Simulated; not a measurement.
# CsRb: one candidate of a structure search, part 2 of 2

Aim: relax a trial structure of CsRb and see where it ends.

DFT PBE, scalar-relativistic, plane waves, PAW. Earlier steps stand in the parts before.

## (4) Second relaxation, mesh chosen anew

input.yaml

```yaml
crystal:
  lattice:
    - [5.9064911348, 0.0, 0.0]
    - [0.0, 5.9064911348, 0.0]
    - [0.0, 0.0, 5.9064911348]
  atoms:
    - { symbol: Cs, position: [0.5, 0.5, 0.5] }
    - { symbol: Rb, position: [0.0, 0.0, 0.0] }
basis:
  ecutwfc: 420
kpoints:
  mp_grid: { grid: [10, 10, 10] }
hamiltonian:
  xc: pbe
scf:
  occupations: { method: gaussian, width: 0.1 }
output:
  forces: true
  stress: true
  eigenvalues: true
  write_density: true
  write_potential: true
  elf: true
  volumetric_format: npy
relax:
  adjacent_minimum: "off"
  f_tol: 0.01
  max_steps: 80
  cell: { stress_tol: 0.05 }
```

On the command line:

```console
$ dft run input.yaml --threads 1 --pin off --max-ram 2560MiB --backend cpu --events-out ev --progress --plain --runs-dir out
```

Standard output, cut to the lines that bear on the results:

```text
Warning: RAYON_NUM_THREADS=1 ignored (pool sized by the plan → 1); use --threads N
[...]
Pseudopotentials: kind: paw
Pseudopotential: Cs, paw, valence charge 9, recommended cutoff 420 eV (normal), Cs.paw
Pseudopotential: Rb, paw, valence charge 9, recommended cutoff 420 eV (normal), Rb.paw
Functional definition: PBE
[...]
Crystal: 2 atoms, lattice volume = 206.058 Å³
Basis set: ecut = 420 eV, 3959 PW (Γ), exchange–correlation on 80×80×80 points (8 copies of the dense FFT grid, shifted against one another)
Bands: 13, of which v1, the nominal top of the filled ones, is band 9 counted from 1 (8 counted from 0)
Symmetry: 48 space group operations
Space group: Pm-3m (ITA 221), of the structure as read, at distance tolerance 5.9e-5 Å
k-points: 56 of 1000
[...]
SCF iter   1: F=—  HF=-8938.122965 eV  |F-HF|=—  |Δ(HF+E_count)|=         —  Δρ=6.43e-4  dr2=3.39e-3  ethr=1.77e-3  ⟨swp⟩=7.2  Hψ=4886  notcnv=0
[...]
Fermi energy:    2.090120 eV
[...]
--- Forces (eV/Å), atoms counted from 1 ---
  atom   1  Cs     0.00000000    -0.00000000    -0.00000000
  atom   2  Rb    -0.00000000     0.00000000     0.00000000
[...]
--- Stress (GPa, compression-positive) ---
       -0.001440       0.000000       0.000000
       -0.000000      -0.001440       0.000000
        0.000000       0.000000      -0.001440
  P = ⅓ Tr σ = -0.0014 GPa (-0.014 kbar)
--- Band table (eV; the first three rows and the last of 56) ---
  k-point 0: bands = ["-26.8298", "-21.7158", "-10.9128", "-10.9128", "-10.9128", "-8.5115", "-8.5115", "-8.5115", "0.2882", "2.9987", "2.9987", "5.0656", "5.0656"]
[...]
--- Relaxed structure (1 steps of the walk, 1 accepted, 1 SCFs on fresh bases) ---
  F+E_penalty+E_count = -8938.12274825 eV   max|allowed force component| = 1.598e-30 eV/Å   (the final SCF, on the basis selected at the relaxed cell)
  cell:  # Å, volume = 206.0576 Å³
    - [5.9064911348, 0.0, 0.0]
    - [0.0, 5.9064911348, 0.0]
    - [0.0, 0.0, 5.9064911348]
  atoms:
    - { symbol: Cs, position: [0.5, 0.5, 0.5] }
    - { symbol: Rb, position: [0.0, 0.0, 0.0] }
```

Run time: 20 s. Hardware: 1 thread of Intel Xeon at 2.70GHz, shared host; peak memory 0.52 GiB.

Relaxation path:

| step | E - E(step 1) (eV/cell) | largest force component (eV/Å) | pressure (GPa) | volume (Å³) |
| --- | --- | --- | --- | --- |
| 1 | 0.0000 | 0.0000 | 0.00 | 206.06 |
| 2 | 0.0000 | 0.0000 | 0.00 | 206.06 |

Step 1 is the start. Step 2 repeats the geometry before it on a plane-wave basis chosen anew for that cell, so its energy need not be comparable with the rows above.

|  | before | after | change |
| --- | --- | --- | --- |
| a (Å) | 5.906 | 5.906 | 0.0 % |
| b (Å) | 5.906 | 5.906 | 0.0 % |
| c (Å) | 5.906 | 5.906 | 0.0 % |
| volume (Å³/atom) | 103.03 | 103.03 | 0.0 % |
| shortest distance (Å) | 5.115 | 5.115 | 0.0 % |
| space group (0.01 Å) | Pm-3m | Pm-3m | same |

Forces and stress were held to the start's 48 operations: a distortion of lower symmetry was not tested.

Density in a lattice plane of the grid's cell (edges 5.91 and 5.91 Å, at 0.000 of the third edge), which holds Rb.

Ten even steps from '0' (0.01 e/Å³) to '9' (2.02 e/Å³):
```
899620000000000000002699
996310000000000000001369
442100000000000000000124
110000000000000000000001
000000000000000000000000
000000000000000000000000
000000000000000000000000
000000000000000000000000
000000000000000000000000
000000000000000000000000
000000000000000000000000
000000000000000000000000
000000000000000000000000
000000000000000000000000
000000000000000000000000
110000000000000000000001
442100000000000000000124
996310000000000000001369
899620000000000000002699
479731000000000000013797
```
Columns run along the first of these edges and rows up along the second, over one cell in 24 and 20 even steps from the bottom left corner. Atoms in the plane (fractional): Rb at (0.00, 0.00).

ELF in the same plane.

Ten even steps from '0' (0.00) to '9' (0.87):
```
358996200135553100269985
999984100135553100148999
999752001245554210025799
776310001345554310001367
221100012444444421000112
000000123444444432100000
001112334333333343321110
222334443322222334443322
455555443322222334455555
555555443222222234455555
455555443322222334455555
222334443322222334443322
001112334333333343321110
000000123444444432100000
221100012444444421000112
776310001345554310001367
999752001245554210025799
999984100135553100148999
358996200135553100269985
027996200135553100269972
```
Columns run along the first of these edges and rows up along the second, over one cell in 24 and 20 even steps from the bottom left corner. Atoms in the plane (fractional): Rb at (0.00, 0.00).

Both are smooth fields of the valence electrons: close to the nuclei they are not physical.

## (5) Changed: xc_grid 1, occupations.method cold, occupations.width 0.15

input.yaml

```yaml
crystal:
  lattice:
    - [5.9064911348, 0.0, 0.0]
    - [0.0, 5.9064911348, 0.0]
    - [0.0, 0.0, 5.9064911348]
  atoms:
    - { symbol: Cs, position: [0.5, 0.5, 0.5] }
    - { symbol: Rb, position: [0.0, 0.0, 0.0] }
basis:
  ecutwfc: 420
  xc_grid: 1
kpoints:
  mp_grid: { grid: [10, 10, 10] }
hamiltonian:
  xc: pbe
scf:
  occupations: { method: cold, width: 0.15 }
output:
  forces: true
  eigenvalues: true
  stress: true
```

On the command line:

```console
$ dft run input.yaml --threads 1 --pin off --max-ram 2560MiB --backend cpu --events-out ev --progress --plain --runs-dir out
```

Standard output, cut to the lines that bear on the results:

```text
Warning: RAYON_NUM_THREADS=1 ignored (pool sized by the plan → 1); use --threads N
[...]
[... 4 set-up lines as earlier in the session ...]
[...]
Crystal: 2 atoms, lattice volume = 206.058 Å³
Basis set: ecut = 420 eV, 3959 PW (Γ)
Bands: 13, of which v1, the nominal top of the filled ones, is band 9 counted from 1 (8 counted from 0)
[... 2 set-up lines as earlier in the session ...]
k-points: 56 of 1000
[...]
SCF iter   1: F=—  HF=-8938.118194 eV  |F-HF|=—  |Δ(HF+E_count)|=         —  Δρ=6.48e-4  dr2=3.45e-3  ethr=1.77e-3  ⟨swp⟩=6.9  Hψ=4754  notcnv=0
[...]
SCF iter   7: F=-8938.117960 eV  HF=-8938.117960 eV  |F-HF|=1.08e-8  |Δ(HF+E_count)|=   2.64e-7  S|Δr|=    0.00e0  Δρ=2.12e-6  dr2=7.68e-9  ethr=5.56e-10  ⟨swp⟩=7.2  Hψ=3969  notcnv=0
[...]
SCF converged after 7 iterations
Stability not checked: this state was not tested for a lower state beside it, because cold or Methfessel-Paxton smearing, or corrected tetrahedra, fill the levels in a way that the test cannot read (fill_not_monotonic; see scf.lower_state_search)
Free energy (F): -8938.117960 eV
[...]
E sigma→0 (E₀):  -8938.117243 eV
Entropy (-TS):   -0.002152 eV (-1.076 meV/atom)
Fermi energy:    2.092940 eV
[...]
--- Forces (eV/Å), atoms counted from 1 ---
  atom   1  Cs     0.00000000     0.00000000    -0.00000000
  atom   2  Rb    -0.00000000     0.00000000     0.00000000
[...]
--- Stress (GPa, compression-positive) ---
       -0.001430       0.000000      -0.000000
        0.000000      -0.001430       0.000000
        0.000000       0.000000      -0.001430
  P = ⅓ Tr σ = -0.0014 GPa (-0.014 kbar)
--- Band table (eV; the first three rows and the last of 56) ---
  k-point 0: bands = ["-26.8292", "-21.7164", "-10.9122", "-10.9122", "-10.9122", "-8.5121", "-8.5121", "-8.5121", "0.2882", "2.9986", "2.9986", "5.0654", "5.0654"]
[...]
```

Wall time 10 s (1 thread of Intel Xeon at 2.70GHz, shared host); peak memory 0.47 GiB.

```
    run     ending        energy change  pressure (GPa)  gap (eV)  force (eV/Å)  cycles  time
 step 4  converged                    0             0.0      0.00          0.00       -  20 s
variant  converged  +0.2 meV/atom (σ→0)             0.0      0.00          0.00       7  10 s
```

Changing the numerical grids and smearing leaves the energy as it was (+0.2 meV/atom).

## (6) What came out

This closing draws on all 2 parts. Changes of volume or cell count from the first structure of part 1.

| quantity | value |
| --- | --- |
| symmetry at the end (tolerance 0.05 Å) | space group Pm-3m (No. 221) |
| conventional cell | a = 5.906 Å, b = 5.906 Å, c = 5.906 Å, α = 90.00°, β = 90.00°, γ = 90.00° |
| volume | 103.03 Å³/atom |
| energy over the elements | 0.00 eV/atom |
| gap on the mesh | none (metal) |

In words: The space group Pm-3m (No. 221) is kept, and the volume per atom grows by 70.1 % from the first guess. The formation energy of this structure is too near zero to say whether it is bound against the elements. No finished test with a distortion of lower symmetry is shown, so the end may be a saddle point.
